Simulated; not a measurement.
# MgGeSb2: how the settings move a single-point run

Aim: see which settings change the result for MgGeSb2, by how much, and at what cost. The cell is built on a prototype (ordering on wurtzite) and needn't be the phase found in nature.

Method: reference: DFT, r2SCAN, plane waves, PAW.

2 further runs of the same task are left out: 1 that didn't finish, 1 set aside as unsound or not needed.

## Step 1: The system as given

The structure is trigonal, space group P3m1 (No. 156). Conventional cell: a = 4.454 Å, b = 4.454 Å, c = 7.430 Å, α = 90.00°, β = 90.00°, γ = 120.00°. Around Mg (site symmetry 3m) lie 4 Sb at 2.71 to 2.91 Å. Around Ge (site symmetry 3m) lie 4 Sb at 2.59 to 2.79 Å. Sb (site symmetry 3m) is surrounded by 3 Ge at 2.79 Å and 1 Mg at 2.91 Å. Sb (site symmetry 3m) is surrounded by 1 Ge at 2.59 Å and 3 Mg at 2.71 Å.

Coordinates:

```cif
data_structure
_symmetry_space_group_name_H-M 'P3m1'
_symmetry_Int_Tables_number 156
_cell_length_a 4.4542
_cell_length_b 4.4542
_cell_length_c 7.4300
_cell_angle_alpha 90.000
_cell_angle_beta 90.000
_cell_angle_gamma 120.000
_cell_volume 127.66
loop_
_atom_site_label
_atom_site_type_symbol
_atom_site_symmetry_multiplicity
_atom_site_Wyckoff_symbol
_atom_site_fract_x
_atom_site_fract_y
_atom_site_fract_z
_atom_site_occupancy
Mg1 Mg 1 b 0.33333 0.66667 0.98389 1
Ge1 Ge 1 c 0.66667 0.33333 0.52095 1
Sb1 Sb 1 b 0.33333 0.66667 0.37606 1
Sb2 Sb 1 c 0.66667 0.33333 0.86910 1
```

## Step 2: Reference

Input file input.yaml:

```yaml
crystal:
  lattice:
    - [4.4542154147, 0.0, 0.0]
    - [-2.2271077073, 3.8574637031, 0.0]
    - [0.0, 0.0, 7.4299923766]
  atoms:
    - { symbol: Mg, position: [0.3333333333, 0.6666666667, -0.0161092903] }
    - { symbol: Ge, position: [0.6666666667, 0.3333333333, 0.520954266] }
    - { symbol: Sb, position: [0.3333333333, 0.6666666667, 0.3760566734] }
    - { symbol: Sb, position: [0.6666666667, 0.3333333333, 0.8690983508] }
kpoints:
  mp_grid: { grid: [6, 6, 2] }
hamiltonian:
  xc: r2scan
scf:
  occupations: { method: fermi_dirac, width: 0.02 }
  n_extra_bands: 5
output:
  forces: true
  stress: true
  eigenvalues: true
```

Command:

```sh
$ dft run input.yaml --threads 4 --pin off --max-ram 3686MiB --backend cpu --events-out ev --progress --plain --runs-dir out
```

The main lines of its log:

```text
[...]
Basis set: ecut = 500 eV, 3237 PW (Γ), exchange–correlation on 144×144×240 points (64 copies of the dense FFT grid, shifted against one another)
[...]
k-points: 14 of 72 (time reversal used)
[...]
SCF iter   1: F=—  HF=-19227.691147 eV  |F-HF|=—  |Δ(HF+E_count)|=         —  Δρ=6.66e-3  dr2=1.74e-1  dr2_τ=6.27e-3  ethr=1.77e-3  ⟨swp⟩=7.4  Hψ=1973  notcnv=0
preconditioner: auto → Resta (q_TF=auto, 2.364 Å⁻¹)  ε∞=3.8  [insulator: Δε(μ)=0.192 eV  Ē_g=7.844 eV  σ=0.020 eV  W_gap=0.98  n_scr=34 (ndim 8)  ℏωp=13.1 eV  f_vac=0.088  D(μ)=0.11/eV (n_scr^D=0)  ε∞_Penn≈3.8]
SCF iter   2: F=—  HF=-19227.685890 eV  |F-HF|=—  |Δ(HF+E_count)|=   5.26e-3  Δρ=2.65e-3  dr2=1.48e-2  dr2_τ=2.05e-4  ethr=3.22e-4  ⟨swp⟩=3.6  Hψ=897  notcnv=0  defer=7
[...]
SCF iter   8: F=—  HF=-19227.685404 eV  |F-HF|=—  |Δ(HF+E_count)|=   6.54e-8  Δρ=8.82e-6  dr2=1.30e-7  dr2_τ=3.33e-9  ethr=1.91e-9  ⟨swp⟩=2.0  Hψ=699  notcnv=0  defer=7
SCF iter   9: F=-19227.685404 eV  HF=-19227.685404 eV  |F-HF|=7.79e-9  |Δ(HF+E_count)|=   2.87e-8  Δρ=3.45e-6  dr2=2.33e-8  dr2_τ=4.47e-10  ethr=1.85e-10  ⟨swp⟩=8.5  Hψ=1897  notcnv=0
[...]
SCF converged after 9 iterations
Free energy (F): -19227.685404 eV
[...]
E sigma→0 (E₀):  -19227.683652 eV
[...]
Fermi energy:    6.243153 eV
[...]
  P = ⅓ Tr σ = -0.0060 GPa (-0.060 kbar)
[...]
```

Run time: 7.1 s. Hardware: 4 threads of Arm Neoverse N1, shared host; peak memory 0.7 GiB.

## Step 3: Variant: xc pbesol

Changes to input.yaml since step 2:

```diff
@@ -13,3 +13,3 @@
 hamiltonian:
-  xc: r2scan
+  xc: pbesol
 scf:
```

Command:

```sh
$ dft run input.yaml --threads 4 --pin off --max-ram 3686MiB --backend cpu --events-out ev --progress --plain --runs-dir out
```

The log of the run (excerpt; [...] marks lines left out):

```text
Warning: RAYON_NUM_THREADS=4 ignored (pool sized by the plan → 4); use --threads N
scf.n_extra_bands = 5 over 27 filled bands (N_el = 54.0): the run solves 32 bands
[...]
Pseudopotentials: kind: paw
Pseudopotential: Mg, paw, valence charge 10, recommended cutoff 420 eV (normal), Mg.paw
Pseudopotential: Ge, paw, valence charge 14, recommended cutoff 420 eV (normal), Ge.paw
Pseudopotential: Sb, paw, valence charge 15, recommended cutoff 420 eV (normal), Sb.paw
Functional definition: PBEsol
[...]
Crystal: 4 atoms, lattice volume = 127.662 Å³
Basis set: ecut = 420 eV, 2539 PW (Γ), exchange–correlation on 60×60×100 points (8 copies of the dense FFT grid, shifted against one another)
Bands: 32, of which v1, the nominal top of the filled ones, is band 27 counted from 1 (26 counted from 0)
Symmetry: 6 space group operations
Space group: P3m1 (ITA 156), of the structure as read, at distance tolerance 5.0e-5 Å
k-points: 14 of 72 (time reversal used)
[...]
SCF iter   1: F=—  HF=-18981.491582 eV  |F-HF|=—  |Δ(HF+E_count)|=         —  Δρ=3.45e-3  dr2=8.07e-2  ethr=1.77e-3  ⟨swp⟩=7.1  Hψ=1910  notcnv=0
[...]
SCF iter   8: F=-18981.474276 eV  HF=-18981.474276 eV  |F-HF|=4.17e-8  |Δ(HF+E_count)|=   3.40e-8  Δρ=4.33e-6  dr2=6.18e-8  ethr=1.85e-10  ⟨swp⟩=5.4  Hψ=2009  notcnv=0
[...]
SCF converged after 8 iterations
Free energy (F): -18981.474276 eV
[...]
E sigma→0 (E₀):  -18981.471546 eV
Entropy (-TS):   -0.005460 eV (-1.365 meV/atom)
Fermi energy:    6.213468 eV
[...]
--- Forces (eV/Å), atoms counted from 1 ---
  atom   1  Mg     0.00000000    -0.00000000     0.08255743
  atom   2  Ge     0.00000000    -0.00000000    -0.08875390
  atom   3  Sb    -0.00000000     0.00000000    -0.03085179
  atom   4  Sb     0.00000000    -0.00000000     0.03710449
[...]
--- Stress (GPa, compression-positive) ---
       -0.491206       0.000000       0.000000
        0.000000      -0.491206       0.000000
        0.000000       0.000000      -0.562137
  P = ⅓ Tr σ = -0.5148 GPa (-5.148 kbar)
--- Band table (eV; the first three rows and the last of 14) ---
[...]
```

Wall time 3.1 s (4 threads of Arm Neoverse N1, shared host); peak memory 0.41 GiB.

After a change of functional the difference of the totals has no physical meaning; the pressure goes from 0.0 to -0.5 GPa and the largest force goes from 0.07 to 0.09 eV/Å. At this fixed cell a lower pressure means that this functional prefers a smaller volume than the reference. Cost: 8 SCF cycles against 9, 3.1 s against 7.1 s.

## Step 4: Variant: dr2_threshold 1.0e-12

Changes to input.yaml since step 2:

```diff
@@ -17,2 +17,4 @@
   n_extra_bands: 5
+  convergence: { dr2_threshold: 1.0e-12 }
+  max_iter: 100
 output:
```

Command:

```sh
$ dft run input.yaml --threads 4 --pin off --max-ram 3686MiB --backend cpu --events-out ev --progress --plain --runs-dir out
```

The log of the run (excerpt; [...] marks lines left out):

```text
Warning: RAYON_NUM_THREADS=4 ignored (pool sized by the plan → 4); use --threads N
scf.n_extra_bands = 5 over 27 filled bands (N_el = 54.0): the run solves 32 bands
[...]
[... 1 set-up line as earlier in the session ...]
Pseudopotential: Mg, paw, valence charge 10, recommended cutoff 500 eV (meta_gga), Mg.paw
Pseudopotential: Ge, paw, valence charge 14, recommended cutoff 500 eV (meta_gga), Ge.paw
Pseudopotential: Sb, paw, valence charge 15, recommended cutoff 500 eV (meta_gga), Sb.paw
Functional definition: r2SCAN
[...]
Crystal: 4 atoms, lattice volume = 127.662 Å³
Basis set: ecut = 500 eV, 3237 PW (Γ), exchange–correlation on 144×144×240 points (64 copies of the dense FFT grid, shifted against one another)
Bands: 32, of which v1, the nominal top of the filled ones, is band 27 counted from 1 (26 counted from 0)
[... 1 set-up line as earlier in the session ...]
[...]
SCF iter   1: F=—  HF=-19227.691147 eV  |F-HF|=—  |Δ(HF+E_count)|=         —  Δρ=6.66e-3  dr2=1.74e-1  dr2_τ=6.27e-3  ethr=1.77e-3  ⟨swp⟩=7.4  Hψ=1973  notcnv=0
[...]
SCF iter  14: F=-19227.685404 eV  HF=-19227.685404 eV  |F-HF|=3.64e-12  |Δ(HF+E_count)|=    0.00e0  Δρ=1.16e-8  dr2=1.35e-13  dr2_τ=2.83e-15  ethr=1.00e-12  ⟨swp⟩=8.1  Hψ=1957  notcnv=0
[...]
SCF converged after 14 iterations
Free energy (F): -19227.685404 eV
[...]
E sigma→0 (E₀):  -19227.683653 eV
Entropy (-TS):   -0.003503 eV (-0.876 meV/atom)
Fermi energy:    6.243192 eV
[...]
--- Forces (eV/Å), atoms counted from 1 ---
  atom   1  Mg     0.00000000    -0.00000000    -0.00681113
  atom   2  Ge     0.00000000    -0.00000000     0.05846829
  atom   3  Sb    -0.00000000     0.00000000    -0.06534091
  atom   4  Sb     0.00000000    -0.00000000     0.01365709
[...]
--- Stress (GPa, compression-positive) ---
        0.094630       0.000000       0.000000
        0.000000       0.094630       0.000000
        0.000000       0.000000      -0.207371
  P = ⅓ Tr σ = -0.0060 GPa (-0.060 kbar)
--- Band table (eV; the first three rows and the last of 14) ---
[...]
```

Wall time 9.4 s (4 threads of Arm Neoverse N1, shared host); peak memory 0.69 GiB.

Same state: the changed convergence setting leaves the energy within 0.5 meV/atom. Cost: 14 SCF cycles against 9.

## Step 5: Changing settings: accuracy low

Changes to input.yaml since step 2:

```diff
@@ -21 +21,2 @@
   eigenvalues: true
+accuracy: low
```

Command:

```sh
$ dft run input.yaml --threads 4 --pin off --max-ram 3686MiB --backend cpu --events-out ev --progress --plain --runs-dir out
```

The log of the run (excerpt; [...] marks lines left out):

```text
settings of this run that can trade accuracy for cost: accuracy: low. Do not mix this run's numbers with those of runs without the same settings; the input reference describes each key
Warning: RAYON_NUM_THREADS=4 ignored (pool sized by the plan → 4); use --threads N
scf.n_extra_bands = 5 over 27 filled bands (N_el = 54.0): the run solves 32 bands
[...]
[... 5 set-up lines as earlier in the session ...]
[...]
Crystal: 4 atoms, lattice volume = 127.662 Å³
Basis set: ecut = 500 eV, 3237 PW (Γ), exchange–correlation on 108×108×180 points (27 copies of the dense FFT grid, shifted against one another)
[...]
SCF converged after 9 iterations
Free energy (F): -19227.685340 eV
[...]
E sigma→0 (E₀):  -19227.683589 eV
Entropy (-TS):   -0.003503 eV (-0.876 meV/atom)
Fermi energy:    6.243154 eV
[...]
--- Forces (eV/Å), atoms counted from 1 ---
  atom   1  Mg     0.00000000    -0.00000000    -0.00664763
  atom   2  Ge     0.00000000    -0.00000000     0.05846815
  atom   3  Sb    -0.00000000     0.00000000    -0.06525915
  atom   4  Sb     0.00000000    -0.00000000     0.01364076
[...]
--- Stress (GPa, compression-positive) ---
        0.094654       0.000000       0.000000
        0.000000       0.094654       0.000000
        0.000000       0.000000      -0.207442
  P = ⅓ Tr σ = -0.0060 GPa (-0.060 kbar)
--- Band table (eV; the first three rows and the last of 14) ---
[...]
settings of this run that can trade accuracy for cost: accuracy: low. Do not mix this run's numbers with those of runs without the same settings; the input reference describes each key
```

Run time: 6.4 s. Hardware: 4 threads of Arm Neoverse N1, shared host; peak memory 0.56 GiB.

Changing the accuracy level hardly moves the energy: 0.0 meV/atom.

## Step 6: Variant: occupations.method methfessel_paxton, occupations.width 0.05

Changes to input.yaml since step 2:

```diff
@@ -15,3 +15,3 @@
 scf:
-  occupations: { method: fermi_dirac, width: 0.02 }
+  occupations: { method: methfessel_paxton, width: 0.05 }
   n_extra_bands: 5
```

Command:

```sh
$ dft run input.yaml --threads 4 --pin off --max-ram 3686MiB --backend cpu --events-out ev --progress --plain --runs-dir out
```

The log of the run (excerpt; [...] marks lines left out):

```text
Warning: RAYON_NUM_THREADS=4 ignored (pool sized by the plan → 4); use --threads N
scf.n_extra_bands = 5 over 27 filled bands (N_el = 54.0): the run solves 32 bands
[...]
[... 5 set-up lines as earlier in the session ...]
[...]
Crystal: 4 atoms, lattice volume = 127.662 Å³
Basis set: ecut = 500 eV, 3237 PW (Γ), exchange–correlation on 144×144×240 points (64 copies of the dense FFT grid, shifted against one another)
Bands: 32, of which v1, the nominal top of the filled ones, is band 27 counted from 1 (26 counted from 0)
[... 1 set-up line as earlier in the session ...]
[...]
SCF converged after 10 iterations
Stability not checked: this state was not tested for a lower state beside it, because cold or Methfessel-Paxton smearing, or corrected tetrahedra, fill the levels in a way that the test cannot read (fill_not_monotonic; see scf.lower_state_search)
Free energy (F): -19227.683603 eV
[...]
E sigma→0 (E₀):  -19227.683288 eV
Entropy (-TS):   -0.001262 eV (-0.316 meV/atom)
Fermi energy:    6.235667 eV
[...]
--- Forces (eV/Å), atoms counted from 1 ---
  atom   1  Mg     0.00000000    -0.00000000    -0.00105743
  atom   2  Ge     0.00000000    -0.00000000     0.05477895
  atom   3  Sb    -0.00000000     0.00000000    -0.06629845
  atom   4  Sb     0.00000000    -0.00000000     0.01259861
[...]
--- Stress (GPa, compression-positive) ---
        0.090810       0.000000       0.000000
        0.000000       0.090810       0.000000
        0.000000       0.000000      -0.204326
  P = ⅓ Tr σ = -0.0076 GPa (-0.076 kbar)
--- Band table (eV; the first three rows and the last of 14) ---
[...]
```

Wall time 7.5 s (4 threads of Arm Neoverse N1, shared host); peak memory 0.7 GiB.

Changing the smearing leaves the energy as it was (+0.1 meV/atom). Cost: 10 SCF cycles against 9.

## Step 7: Changed: pseudopotentials.kind nc

Changes to input.yaml since step 2:

```diff
@@ -14,2 +14,3 @@
   xc: r2scan
+  pseudopotentials: { kind: nc }
 scf:
```

Command:

```sh
$ dft run input.yaml --threads 4 --pin off --max-ram 3686MiB --backend cpu --events-out ev --progress --plain --runs-dir out
```

The log of the run (excerpt; [...] marks lines left out):

```text
Warning: RAYON_NUM_THREADS=4 ignored (pool sized by the plan → 4); use --threads N
scf.n_extra_bands = 5 over 27 filled bands (N_el = 54.0): the run solves 32 bands
[...]
Pseudopotentials: kind: nc
Pseudopotential: Mg, nc, valence charge 10, recommended cutoff 1142.878222 eV (normal), Mg.nc.paw
Pseudopotential: Ge, nc, valence charge 14, recommended cutoff 1230 eV (normal), Ge.nc.paw
Pseudopotential: Sb, nc, valence charge 15, recommended cutoff 1230 eV (normal), Sb.nc.paw
[... 1 set-up line as earlier in the session ...]
[...]
Crystal: 4 atoms, lattice volume = 127.662 Å³
Basis set: ecut = 1230 eV, 12529 PW (Γ), exchange–correlation on 216×216×360 points (64 copies of the dense FFT grid, shifted against one another)
Bands: 32, of which v1, the nominal top of the filled ones, is band 27 counted from 1 (26 counted from 0)
[... 1 set-up line as earlier in the session ...]
[...]
SCF iter   1: F=—  HF=-9042.356636 eV  |F-HF|=—  |Δ(HF+E_count)|=         —  Δρ=3.63e-2  dr2=4.30e0  dr2_τ=1.25e0  ethr=3.10e-3  ⟨swp⟩=17.1  Hψ=3639  notcnv=0
[...]
SCF iter  10: F=-9041.259994 eV  HF=-9041.259994 eV  |F-HF|=3.69e-8  |Δ(HF+E_count)|=   5.80e-8  Δρ=4.45e-6  dr2=5.08e-8  dr2_τ=3.92e-8  ethr=1.85e-10  ⟨swp⟩=17.7  Hψ=3210  notcnv=0
[...]
SCF converged after 10 iterations
Free energy (F): -9041.259994 eV
[...]
E sigma→0 (E₀):  -9041.258233 eV
Entropy (-TS):   -0.003523 eV (-0.881 meV/atom)
Fermi energy:    6.506273 eV
[...]
--- Forces (eV/Å), atoms counted from 1 ---
  atom   1  Mg     0.00000000    -0.00000000    -0.00921154
  atom   2  Ge     0.00000000    -0.00000000     0.05669959
  atom   3  Sb     0.00000000     0.00000000    -0.06135443
  atom   4  Sb     0.00000000    -0.00000000     0.01316571
[...]
--- Stress (GPa, compression-positive) ---
        0.070762       0.000000       0.000000
        0.000000       0.070762       0.000000
        0.000000       0.000000      -0.229124
  P = ⅓ Tr σ = -0.0292 GPa (-0.292 kbar)
--- Band table (eV; the first three rows and the last of 14) ---
[...]
```

Run time: 34 s. Hardware: 4 threads of Arm Neoverse N1, shared host; peak memory 1.6 GiB.

After a change of potentials the difference of the totals has no physical meaning; pressure, gap, moments and forces, where computed, barely move. The two sets of potentials agree on what can be compared. Cost: 10 SCF cycles against 9, 34 s against 7.1 s.

## Step 8: Variant: occupations.width 0.05

Changes to input.yaml since step 2:

```diff
@@ -15,3 +15,3 @@
 scf:
-  occupations: { method: fermi_dirac, width: 0.02 }
+  occupations: { method: fermi_dirac, width: 0.05 }
   n_extra_bands: 5
```

Command:

```sh
$ dft run input.yaml --threads 4 --pin off --max-ram 3686MiB --backend cpu --events-out ev --progress --plain --runs-dir out
```

The log of the run (excerpt; [...] marks lines left out):

```text
Warning: RAYON_NUM_THREADS=4 ignored (pool sized by the plan → 4); use --threads N
scf.n_extra_bands = 5 over 27 filled bands (N_el = 54.0): the run solves 32 bands
[...]
[... 5 set-up lines as earlier in the session ...]
[...]
Crystal: 4 atoms, lattice volume = 127.662 Å³
Basis set: ecut = 500 eV, 3237 PW (Γ), exchange–correlation on 144×144×240 points (64 copies of the dense FFT grid, shifted against one another)
Bands: 32, of which v1, the nominal top of the filled ones, is band 27 counted from 1 (26 counted from 0)
[... 1 set-up line as earlier in the session ...]
[...]
SCF iter   1: F=—  HF=-19227.693340 eV  |F-HF|=—  |Δ(HF+E_count)|=         —  Δρ=6.50e-3  dr2=1.57e-1  dr2_τ=6.17e-3  ethr=1.77e-3  ⟨swp⟩=6.8  Hψ=1934  notcnv=0
[...]
SCF iter   8: F=-19227.692699 eV  HF=-19227.692699 eV  |F-HF|=9.18e-9  |Δ(HF+E_count)|=   1.84e-8  Δρ=2.97e-6  dr2=1.22e-8  dr2_τ=4.44e-10  ethr=1.85e-10  ⟨swp⟩=6.6  Hψ=1873  notcnv=0
[...]
SCF converged after 8 iterations
Free energy (F): -19227.692699 eV
[...]
E sigma→0 (E₀):  -19227.684879 eV
Entropy (-TS):   -0.015640 eV (-3.910 meV/atom)
Fermi energy:    6.243698 eV
[...]
--- Forces (eV/Å), atoms counted from 1 ---
  atom   1  Mg     0.00000000    -0.00000000     0.00157407
  atom   2  Ge     0.00000000    -0.00000000     0.02673031
  atom   3  Sb    -0.00000000     0.00000000    -0.04049472
  atom   4  Sb     0.00000000    -0.00000000     0.01213899
[...]
--- Stress (GPa, compression-positive) ---
        0.108577       0.000000       0.000000
        0.000000       0.108577       0.000000
        0.000000       0.000000      -0.184561
  P = ⅓ Tr σ = 0.0109 GPa (0.109 kbar)
--- Band table (eV; the first three rows and the last of 14) ---
[...]
```

Run time: 6.6 s. Hardware: 4 threads of Arm Neoverse N1, shared host; peak memory 0.7 GiB.

Changing the smearing moves the energy by -0.3 meV/atom (σ→0 values), and the largest force goes from 0.07 to 0.04 eV/Å. Cost: 8 SCF cycles against 9.

## Step 9: All runs together

```
                                                            run     ending        energy change  pressure (GPa)  gap (eV)  force (eV/Å)  cycles   time
                                                      reference  converged                    0             0.0      0.00          0.07       9  7.1 s
                                                   1: xc pbesol  converged       not comparable            -0.5      0.00          0.09       8  3.1 s
                                       2: dr2_threshold 1.0e-12  converged         0.0 meV/atom             0.0      0.00          0.07      14  9.4 s
                                                3: accuracy low  converged         0.0 meV/atom             0.0      0.00          0.07       9  6.4 s
4: occupations.method methfessel_paxton, occupations.width 0.05  converged  +0.1 meV/atom (σ→0)             0.0      0.00          0.07      10  7.5 s
                                    5: pseudopotentials.kind nc  converged       not comparable             0.0      0.00          0.06      10   34 s
                                      6: occupations.width 0.05  converged  -0.3 meV/atom (σ→0)             0.0      0.00          0.04       8  6.6 s
```

Residual by cycle in the longest SCF loop of each run; runs are numbered as in the table. The quantity is the density residual dr2, in eV.

```
cycle  reference    run 1    run 2   run 3    run 4    run 5    run 6
    1      0.174   0.0807    0.174   0.174    0.176      4.3    0.157
    2     0.0148  0.00834   0.0148  0.0148   0.0156     2.64    0.064
    3     8.5e-4  0.00258   8.5e-4  8.5e-4  0.00125    0.311  0.00346
    5     2.5e-5   4.6e-5   2.5e-5  2.5e-5   4.1e-5  0.00588   2.6e-5
    6     5.7e-6   2.7e-6   5.7e-6  5.7e-6   1.7e-5  0.00168   2.7e-6
    7     1.0e-6   7.7e-7   1.0e-6  1.0e-6   4.1e-6   2.0e-4   1.9e-7
    8     1.3e-7   6.2e-8   1.3e-7  1.3e-7   6.3e-7   5.3e-6   1.2e-8
    9     2.3e-8        -   2.3e-8  2.3e-8   1.0e-7   1.2e-7        -
   10          -        -   1.7e-9       -   6.8e-9   5.1e-8        -
   12          -        -  9.3e-12       -        -        -        -
   13          -        -  1.4e-12       -        -        -        -
   14          -        -  1.4e-13       -        -        -        -
```

Of the variants the dearest is «pseudopotentials.kind nc» (34 s), the cheapest «xc pbesol» (3.1 s), on a shared host.
